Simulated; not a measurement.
Write a Python script for the Python package of the program (0.2.0) that makes energies of removing a hydrogen of BFH3NSi, SMILES FB1N[SiH2]1. Use (for the species named): r2SCAN, aug-cc-pVDZ basis, multiplicity 1.

The script reads `bfh3nsi.xyz`:
```text
7

F    -1.11220   -2.21420    0.77120
B    -0.36760   -1.04150    0.34330
N     0.71800   -0.45720   -0.55230
Si   -0.18190    0.90820   -0.14760
H     1.60310   -0.40040    0.04680
H    -1.05570    1.33590   -1.30470
H     0.45770    1.80120    0.79760
```

`bfh3nsi_bde.py`:
```python
# -*- coding: utf-8 -*-
"""X-H bond energies of BFH3NSi without relaxation."""

import dft as az


def energy(molecule, charge=0, unpaired=0):
    calc = (
        molecule.calculation()
        .basis(gaussian="aug-cc-pVDZ")
        .functional("r2scan")
    )
    if charge:
        calc = calc.charge(charge)
    if unpaired:
        calc = calc.spin("collinear", total=unpaired)
    report = calc.run(threads=1, pin="off").report
    if report["published_state_doubts"]:
        print("  doubts:", report["published_state_doubts"])
    return report["free_energy_ev"]

def without(molecule, index):
    rest = az.Crystal.molecule()
    for i, site in enumerate(molecule.cartesian_sites):
        if i != index:
            rest = rest.atom(site.symbol, site.position_ang)
    return rest


def main():
    mol = az.Crystal.molecule_from_extxyz("bfh3nsi.xyz")

    whole = energy(mol, 0)
    hydrogen = energy(az.Crystal.molecule().atom("H", (0, 0, 0)), 0, 1)
    print(f"E(molecule) = {whole:.5f} eV, E(H) = {hydrogen:.5f} eV")
    for index in [4, 6]:
        radical = energy(without(mol, index), 0, 1)
        print(f"H{index}: homolysis {96.485332 * (radical + hydrogen - whole):.1f} kJ/mol")
        anion = energy(without(mol, index), -1)
        print(f"H{index}: loss of a proton {96.485332 * (anion - whole):.1f} kJ/mol")


if __name__ == "__main__":
    main()
```

Output of `python bfh3nsi_bde.py`:
```text
E(molecule) = -12806.22021 eV, E(H) = -13.59129 eV
H4: homolysis 292.0 kJ/mol
H4: loss of a proton 1439.7 kJ/mol
H6: homolysis 356.1 kJ/mol
H6: loss of a proton 1530.5 kJ/mol
```

Reading the output:
- Total energies depend on the basis set; only differences at equal settings carry meaning.
- The geometry is a force-field or estimated start, not a minimum of this method, and the basis set is short of its limit. All parts are taken at fixed geometry, without zero-point energy.
- Wall time of the script: 50 s on 1 thread of Arm Neoverse V1, on a shared host, peak memory 0.25 GiB.
